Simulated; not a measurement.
**ThSb: a line through a two-coordinate scan**

One line of a two-coordinate grid on ThSb (Fm-3m, No. 225; 2 atoms in the cell): c/a of the conventional cell is varied, at volume per atom = 34.34 Å³.

Computed with an electronic-structure code (DFT PBEsol, scalar-relativistic, plane waves, PAW, unless a step's input says otherwise).

41 further runs of the same task are left out: 41 set aside as unsound or not needed.

### Step 1. Starting point

Symmetry: Fm-3m, No. 225, cubic system. Conventional cell: a = 6.294 Å, b = 6.294 Å, c = 6.294 Å, α = 90.00°, β = 90.00°, γ = 90.00°. Th (site symmetry m-3m) has 6 Sb at 3.15 Å as nearest neighbours. Sb (site symmetry m-3m) has 6 Th at 3.15 Å as nearest neighbours.

Coordinates:

```cif
data_structure
_symmetry_space_group_name_H-M 'P 1'
_symmetry_Int_Tables_number 1
_cell_length_a 4.4507
_cell_length_b 4.4507
_cell_length_c 4.4507
_cell_angle_alpha 60.000
_cell_angle_beta 60.000
_cell_angle_gamma 60.000
_cell_volume 62.34
loop_
_atom_site_label
_atom_site_type_symbol
_atom_site_fract_x
_atom_site_fract_y
_atom_site_fract_z
_atom_site_occupancy
Th1 Th 0.50000 0.50000 0.50000 1
Sb1 Sb 0.00000 0.00000 0.00000 1
```

This cell was relaxed beforehand with the same method: volume 31.17 Å³/atom, gap on the mesh none (metal).

### Step 2. What is varied

The energy is mapped over volume and the cell's shape.

The axes are (1) volume per atom: 9 values from 30.38 to 36.71 Å³; (2) c/a of the conventional cell: 9 values from 0.923 to 1.083.

Nothing else is relaxed (symmetry fixes all fractional coordinates). Energies count from the relaxed crystal. Points are written as (first, second).

### Step 3. Grid point (34.34 Å³, 0.923)

The input, input.yaml:

```yaml
crystal:
  lattice:
    - [0.0, 3.3382604395, 3.0812143857]
    - [3.3382604395, 0.0, 3.0812143857]
    - [3.3382604395, 3.3382604395, 0.0]
  atoms:
    - { symbol: Th, position: [0.5, 0.5, 0.5] }
    - { symbol: Sb, position: [0.0, 0.0, 0.0] }
basis:
  ecutwfc: 420
kpoints:
  mp_grid: { grid: [14, 14, 14] }
hamiltonian:
  xc: pbesol
scf:
  occupations: { method: gaussian, width: 0.15 }
output:
  forces: true
  stress: true
  eigenvalues: true
```

Launch:

```console
> dft run input.yaml --threads 2 --pin off --max-ram 5120MiB --backend cpu --events-out ev --progress --plain --runs-dir out
```

The program printed (excerpt; [...] marks lines left out):

```text
Warning: RAYON_NUM_THREADS=2 ignored (pool sized by the plan → 2); use --threads N
[...]
Pseudopotentials: kind: paw
Pseudopotential: Th, paw, valence charge 12, recommended cutoff 420 eV (normal), Th.paw
Pseudopotential: Sb, paw, valence charge 15, recommended cutoff 420 eV (normal), Sb.paw
Functional definition: PBEsol
[...]
Crystal: 2 atoms, lattice volume = 68.674 Å³
Basis set: ecut = 420 eV, 1363 PW (Γ), exchange–correlation on 64×64×64 points (8 copies of the dense FFT grid, shifted against one another)
Bands: 18, of which v1, the nominal top of the filled ones, is band 14 counted from 1 (13 counted from 0)
Symmetry: 16 space group operations
Space group: I4/mmm (ITA 139), of the structure as read, at distance tolerance 4.1e-5 Å
k-points: 244 of 2744
[...]
SCF iter   1: F=—  HF=-19465.741694 eV  |F-HF|=—  |Δ(HF+E_count)|=         —  Δρ=1.81e-3  dr2=1.03e-3  ethr=1.77e-3  ⟨swp⟩=4.7  Hψ=18815  notcnv=0
[...]
SCF iter   6: F=-19465.739973 eV  HF=-19465.739973 eV  |F-HF|=5.47e-8  |Δ(HF+E_count)|=   3.28e-7  Δρ=1.16e-5  dr2=6.93e-8  ethr=3.70e-10  ⟨swp⟩=5.8  Hψ=24468  notcnv=0
[...]
SCF converged after 6 iterations
Free energy (F): -19465.739973 eV
[...]
E sigma→0 (E₀):  -19465.730261 eV
Entropy (-TS):   -0.019424 eV (-9.712 meV/atom)
Fermi energy:    11.631653 eV
[...]
--- Forces (eV/Å), atoms counted from 1 ---
  atom   1  Th     0.00000000     0.00000000     0.00000000
  atom   2  Sb    -0.00000000     0.00000000     0.00000000
[...]
--- Stress (GPa, compression-positive) ---
       -9.681293       0.000000       0.000000
        0.000000      -9.681293       0.000000
        0.000000       0.000000       2.865832
  P = ⅓ Tr σ = -5.4989 GPa (-54.989 kbar)
--- Band table (eV; the first three rows and the last of 244) ---
  k-point 0: bands = ["-28.8167", "-16.9114", "-16.9091", "-16.8816", "-16.8672", "-16.8672", "-6.5854", "-6.5534", "-6.5534", "1.4228", "10.3982", "10.3982", "10.6309", "11.4868", "11.4868", "12.0440", "12.2012", "12.2830"]
[...]
```

Run time: 9.2 s. Hardware: 2 threads of Arm Neoverse V1, shared host; peak memory 0.54 GiB.

On the map this point reads 140 meV/atom.

### Step 4. Grid point (34.34 Å³, 0.942)

input.yaml, as its differences from that of step 3:

```diff
@@ -2,5 +2,5 @@
   lattice:
-    - [0.0, 3.3382604395, 3.0812143857]
-    - [3.3382604395, 0.0, 3.0812143857]
-    - [3.3382604395, 3.3382604395, 0.0]
+    - [0.0, 3.3161331967, 3.122471018]
+    - [3.3161331967, 0.0, 3.122471018]
+    - [3.3161331967, 3.3161331967, 0.0]
   atoms:
```

Launch:

```console
> dft run input.yaml --threads 2 --pin off --max-ram 5120MiB --backend cpu --events-out ev --progress --plain --runs-dir out
```

The program printed (excerpt; [...] marks lines left out):

```text
Warning: RAYON_NUM_THREADS=2 ignored (pool sized by the plan → 2); use --threads N
[...]
Pseudopotentials: kind: paw
Pseudopotential: Th, paw, valence charge 12, recommended cutoff 420 eV (normal), Th.paw
Pseudopotential: Sb, paw, valence charge 15, recommended cutoff 420 eV (normal), Sb.paw
Functional definition: PBEsol
[...]
Crystal: 2 atoms, lattice volume = 68.674 Å³
Basis set: ecut = 420 eV, 1355 PW (Γ), exchange–correlation on 64×64×64 points (8 copies of the dense FFT grid, shifted against one another)
Bands: 18, of which v1, the nominal top of the filled ones, is band 14 counted from 1 (13 counted from 0)
Symmetry: 16 space group operations
Space group: I4/mmm (ITA 139), of the structure as read, at distance tolerance 4.1e-5 Å
k-points: 244 of 2744
[...]
SCF iter   1: F=—  HF=-19465.802816 eV  |F-HF|=—  |Δ(HF+E_count)|=         —  Δρ=1.77e-3  dr2=9.99e-4  ethr=1.77e-3  ⟨swp⟩=4.6  Hψ=18776  notcnv=0
[...]
SCF iter   6: F=-19465.801098 eV  HF=-19465.801098 eV  |F-HF|=6.11e-8  |Δ(HF+E_count)|=   2.51e-7  Δρ=1.20e-5  dr2=7.52e-8  ethr=3.70e-10  ⟨swp⟩=5.6  Hψ=24194  notcnv=0
[...]
SCF converged after 6 iterations
Free energy (F): -19465.801098 eV
[...]
E sigma→0 (E₀):  -19465.791324 eV
Entropy (-TS):   -0.019549 eV (-9.774 meV/atom)
Fermi energy:    11.630730 eV
[...]
--- Forces (eV/Å), atoms counted from 1 ---
  atom   1  Th     0.00000000     0.00000000     0.00000000
  atom   2  Sb    -0.00000000     0.00000000    -0.00000000
[...]
--- Stress (GPa, compression-positive) ---
       -9.049384       0.000000       0.000000
        0.000000      -9.049384       0.000000
        0.000000       0.000000      -0.094853
  P = ⅓ Tr σ = -6.0645 GPa (-60.645 kbar)
--- Band table (eV; the first three rows and the last of 244) ---
  k-point 0: bands = ["-28.8295", "-16.9095", "-16.9063", "-16.8781", "-16.8663", "-16.8663", "-6.5814", "-6.5632", "-6.5632", "1.4314", "10.4178", "10.4178", "10.5838", "11.5242", "11.5242", "11.9433", "12.2607", "12.3819"]
[...]
```

Run time: 9.2 s. Hardware: 2 threads of Arm Neoverse V1, shared host; peak memory 0.54 GiB.

Energy on the map's scale: 109 meV/atom.

### Step 5. The run at (34.34 Å³, 0.961)

input.yaml, as its differences from that of step 4:

```diff
@@ -2,5 +2,5 @@
   lattice:
-    - [0.0, 3.3161331967, 3.122471018]
-    - [3.3161331967, 0.0, 3.122471018]
-    - [3.3161331967, 3.3161331967, 0.0]
+    - [0.0, 3.2940095397, 3.1645549648]
+    - [3.2940095397, 0.0, 3.1645549648]
+    - [3.2940095397, 3.2940095397, 0.0]
   atoms:
```

Launch:

```console
> dft run input.yaml --threads 2 --pin off --max-ram 5120MiB --backend cpu --events-out ev --progress --plain --runs-dir out
```

The program printed (excerpt; [...] marks lines left out):

```text
[...]
SCF converged after 6 iterations
Free energy (F): -19465.842928 eV
[...]
E sigma→0 (E₀):  -19465.833099 eV
Entropy (-TS):   -0.019658 eV (-9.829 meV/atom)
Fermi energy:    11.630081 eV
[...]
--- Forces (eV/Å), atoms counted from 1 ---
  atom   1  Th    -0.00000000    -0.00000000    -0.00000000
  atom   2  Sb     0.00000000     0.00000000    -0.00000000
[...]
--- Stress (GPa, compression-positive) ---
       -8.354425       0.000000      -0.000000
        0.000000      -8.354425      -0.000000
       -0.000000      -0.000000      -2.676520
  P = ⅓ Tr σ = -6.4618 GPa (-64.618 kbar)
--- Band table (eV; the first three rows and the last of 244) ---
  k-point 0: bands = ["-28.8384", "-16.9076", "-16.9047", "-16.8745", "-16.8661", "-16.8661", "-6.5786", "-6.5702", "-6.5702", "1.4376", "10.4364", "10.4364", "10.5416", "11.5646", "11.5646", "11.8441", "12.3211", "12.4517"]
[...]
```

Wall time 8.1 s (2 threads of Arm Neoverse V1, shared host); peak memory 0.54 GiB.

On the map this point reads 89 meV/atom.

### Step 6. The run at (34.34 Å³, 0.980)

input.yaml, as its differences from that of step 5:

```diff
@@ -2,5 +2,5 @@
   lattice:
-    - [0.0, 3.2940095397, 3.1645549648]
-    - [3.2940095397, 0.0, 3.1645549648]
-    - [3.2940095397, 3.2940095397, 0.0]
+    - [0.0, 3.2720195015, 3.2072335153]
+    - [3.2720195015, 0.0, 3.2072335153]
+    - [3.2720195015, 3.2720195015, 0.0]
   atoms:
```

Launch:

```console
> dft run input.yaml --threads 2 --pin off --max-ram 5120MiB --backend cpu --events-out ev --progress --plain --runs-dir out
```

The program printed (excerpt; [...] marks lines left out):

```text
[...]
SCF converged after 7 iterations
Free energy (F): -19465.866846 eV
[...]
E sigma→0 (E₀):  -19465.856998 eV
Entropy (-TS):   -0.019696 eV (-9.848 meV/atom)
Fermi energy:    11.629741 eV
[...]
--- Forces (eV/Å), atoms counted from 1 ---
  atom   1  Th     0.00000000     0.00000000    -0.00000000
  atom   2  Sb    -0.00000000     0.00000000    -0.00000000
[...]
--- Stress (GPa, compression-positive) ---
       -7.594674       0.000000       0.000000
        0.000000      -7.594674       0.000000
        0.000000      -0.000000      -4.894245
  P = ⅓ Tr σ = -6.6945 GPa (-66.945 kbar)
--- Band table (eV; the first three rows and the last of 244) ---
  k-point 0: bands = ["-28.8437", "-16.9064", "-16.9046", "-16.8715", "-16.8671", "-16.8671", "-6.5768", "-6.5744", "-6.5744", "1.4413", "10.4538", "10.4538", "10.5039", "11.6076", "11.6076", "11.7471", "12.3820", "12.4568"]
[...]
```

It took 9.2 s on 2 threads of Arm Neoverse V1, shared host; peak memory 0.54 GiB.

That is 77 meV/atom from the zero.

### Step 7. Point (34.34 Å³, 1.020)

input.yaml, as its differences from that of step 6:

```diff
@@ -2,5 +2,5 @@
   lattice:
-    - [0.0, 3.2720195015, 3.2072335153]
-    - [3.2720195015, 0.0, 3.2072335153]
-    - [3.2720195015, 3.2720195015, 0.0]
+    - [0.0, 3.2286850029, 3.2939044399]
+    - [3.2286850029, 0.0, 3.2939044399]
+    - [3.2286850029, 3.2286850029, 0.0]
   atoms:
```

Launch:

```console
> dft run input.yaml --threads 2 --pin off --max-ram 5120MiB --backend cpu --events-out ev --progress --plain --runs-dir out
```

The program printed (excerpt; [...] marks lines left out):

```text
[...]
SCF converged after 7 iterations
Free energy (F): -19465.867275 eV
[...]
E sigma→0 (E₀):  -19465.857431 eV
Entropy (-TS):   -0.019688 eV (-9.844 meV/atom)
Fermi energy:    11.629775 eV
[...]
--- Forces (eV/Å), atoms counted from 1 ---
  atom   1  Th     0.00000000    -0.00000000    -0.00000000
  atom   2  Sb     0.00000000     0.00000000     0.00000000
[...]
--- Stress (GPa, compression-positive) ---
       -5.871328       0.000000      -0.000000
        0.000000      -5.871328      -0.000000
       -0.000000      -0.000000      -8.347412
  P = ⅓ Tr σ = -6.6967 GPa (-66.967 kbar)
--- Band table (eV; the first three rows and the last of 244) ---
  k-point 0: bands = ["-28.8436", "-16.9067", "-16.9044", "-16.8701", "-16.8701", "-16.8654", "-6.5757", "-6.5749", "-6.5749", "1.4413", "10.4399", "10.4858", "10.4858", "11.5611", "11.7006", "11.7006", "12.3572", "12.4568"]
[...]
```

Run time: 9.5 s. Hardware: 2 threads of Arm Neoverse V1, shared host; peak memory 0.54 GiB.

On the map this point reads 76 meV/atom.

### Step 8. Point (34.34 Å³, 1.062)

input.yaml, as its differences from that of step 7:

```diff
@@ -2,5 +2,5 @@
   lattice:
-    - [0.0, 3.2286850029, 3.2939044399]
-    - [3.2286850029, 0.0, 3.2939044399]
-    - [3.2286850029, 3.2286850029, 0.0]
+    - [0.0, 3.1857567398, 3.3832736577]
+    - [3.1857567398, 0.0, 3.3832736577]
+    - [3.1857567398, 3.1857567398, 0.0]
   atoms:
```

Launch:

```console
> dft run input.yaml --threads 2 --pin off --max-ram 5120MiB --backend cpu --events-out ev --progress --plain --runs-dir out
```

The program printed (excerpt; [...] marks lines left out):

```text
Warning: RAYON_NUM_THREADS=2 ignored (pool sized by the plan → 2); use --threads N
[...]
Pseudopotentials: kind: paw
Pseudopotential: Th, paw, valence charge 12, recommended cutoff 420 eV (normal), Th.paw
Pseudopotential: Sb, paw, valence charge 15, recommended cutoff 420 eV (normal), Sb.paw
Functional definition: PBEsol
[...]
Crystal: 2 atoms, lattice volume = 68.674 Å³
Basis set: ecut = 420 eV, 1339 PW (Γ), exchange–correlation on 64×64×64 points (8 copies of the dense FFT grid, shifted against one another)
Bands: 18, of which v1, the nominal top of the filled ones, is band 14 counted from 1 (13 counted from 0)
Symmetry: 16 space group operations
Space group: I4/mmm (ITA 139), of the structure as read, at distance tolerance 4.1e-5 Å
k-points: 244 of 2744
[...]
SCF iter   1: F=—  HF=-19465.814633 eV  |F-HF|=—  |Δ(HF+E_count)|=         —  Δρ=1.83e-3  dr2=1.37e-3  ethr=1.77e-3  ⟨swp⟩=4.6  Hψ=18714  notcnv=0
[...]
SCF iter   6: F=-19465.812721 eV  HF=-19465.812721 eV  |F-HF|=2.31e-8  |Δ(HF+E_count)|=   2.18e-7  Δρ=7.92e-6  dr2=4.27e-8  ethr=3.70e-10  ⟨swp⟩=5.7  Hψ=24742  notcnv=0
[...]
SCF converged after 6 iterations
Free energy (F): -19465.812721 eV
[...]
E sigma→0 (E₀):  -19465.802919 eV
Entropy (-TS):   -0.019604 eV (-9.802 meV/atom)
Fermi energy:    11.631189 eV
[...]
--- Forces (eV/Å), atoms counted from 1 ---
  atom   1  Th     0.00000000     0.00000000     0.00000000
  atom   2  Sb    -0.00000000    -0.00000000    -0.00000000
[...]
--- Stress (GPa, compression-positive) ---
       -3.810836       0.000000       0.000000
        0.000000      -3.810836       0.000000
        0.000000       0.000000     -10.746699
  P = ⅓ Tr σ = -6.1228 GPa (-61.228 kbar)
--- Band table (eV; the first three rows and the last of 244) ---
  k-point 0: bands = ["-28.8293", "-16.9108", "-16.9033", "-16.8742", "-16.8742", "-16.8597", "-6.5741", "-6.5653", "-6.5653", "1.4317", "10.3875", "10.5154", "10.5154", "11.3831", "11.8037", "11.8037", "12.0899", "12.4693"]
[...]
```

Wall time 9.3 s (2 threads of Arm Neoverse V1, shared host); peak memory 0.54 GiB.

Energy on the map's scale: 104 meV/atom.

### Step 9. The run at (34.34 Å³, 1.083)

input.yaml, as its differences from that of step 8:

```diff
@@ -2,5 +2,5 @@
   lattice:
-    - [0.0, 3.1857567398, 3.3832736577]
-    - [3.1857567398, 0.0, 3.3832736577]
-    - [3.1857567398, 3.1857567398, 0.0]
+    - [0.0, 3.164544042, 3.4287834695]
+    - [3.164544042, 0.0, 3.4287834695]
+    - [3.164544042, 3.164544042, 0.0]
   atoms:
```

Launch:

```console
> dft run input.yaml --threads 2 --pin off --max-ram 5120MiB --backend cpu --events-out ev --progress --plain --runs-dir out
```

The program printed (excerpt; [...] marks lines left out):

```text
[...]
SCF converged after 6 iterations
Free energy (F): -19465.767109 eV
[...]
E sigma→0 (E₀):  -19465.757358 eV
Entropy (-TS):   -0.019501 eV (-9.751 meV/atom)
Fermi energy:    11.632346 eV
[...]
--- Forces (eV/Å), atoms counted from 1 ---
  atom   1  Th     0.00000000     0.00000000    -0.00000000
  atom   2  Sb    -0.00000000     0.00000000     0.00000000
[...]
--- Stress (GPa, compression-positive) ---
       -2.641891       0.000000       0.000000
        0.000000      -2.641891       0.000000
        0.000000       0.000000     -11.617333
  P = ⅓ Tr σ = -5.6337 GPa (-56.337 kbar)
--- Band table (eV; the first three rows and the last of 244) ---
  k-point 0: bands = ["-28.8168", "-16.9134", "-16.9034", "-16.8766", "-16.8766", "-16.8573", "-6.5721", "-6.5571", "-6.5571", "1.4234", "10.3647", "10.5294", "10.5294", "11.2971", "11.8588", "11.8588", "11.9379", "12.4801"]
[...]
```

Run time: 8 s. Hardware: 2 threads of Arm Neoverse V1, shared host; peak memory 0.54 GiB.

On the map this point reads 126 meV/atom.

### Step 10. Results

| c/a of the conventional cell | step | energy (meV/atom) | slope (meV/atom per unit) | pressure (GPa) |
| --- | --- | --- | --- | --- |
| 0.923 | 3 | 140 | −1942 | −5.50 |
| 0.942 | 4 | 109 | −1359 | −6.07 |
| 0.961 | 5 | 89 | −844 | −6.46 |
| 0.980 | 6 | 77 | −394 | −6.70 |
| 1.000 | – | 73 | 0 | −6.77 |
| 1.020 | 7 | 76 | 347 | −6.70 |
| 1.041 | – | 87 | 656 | −6.48 |
| 1.062 | 8 | 104 | 933 | −6.12 |
| 1.083 | 9 | 126 | 1184 | −5.63 |

Energies count from the relaxed crystal. Rows without a step come from runs not printed here or follow by symmetry. Slopes come from the forces (and the stress, where the cell changes), not from differences of energies.

In words: The lowest point of the line is at 1.000, 73 meV/atom from the zero. A fit to energies and slopes at the lowest point and its two neighbours puts the minimum at 1.0000, with a curvature of about 18000 meV/atom per (unit)². The highest point computed, at 0.923, lies 67 meV/atom above the lowest. This is one cut through a surface in two coordinates; the map's lowest point lies off it. The runs treat Sb, Th without spin-orbit coupling.
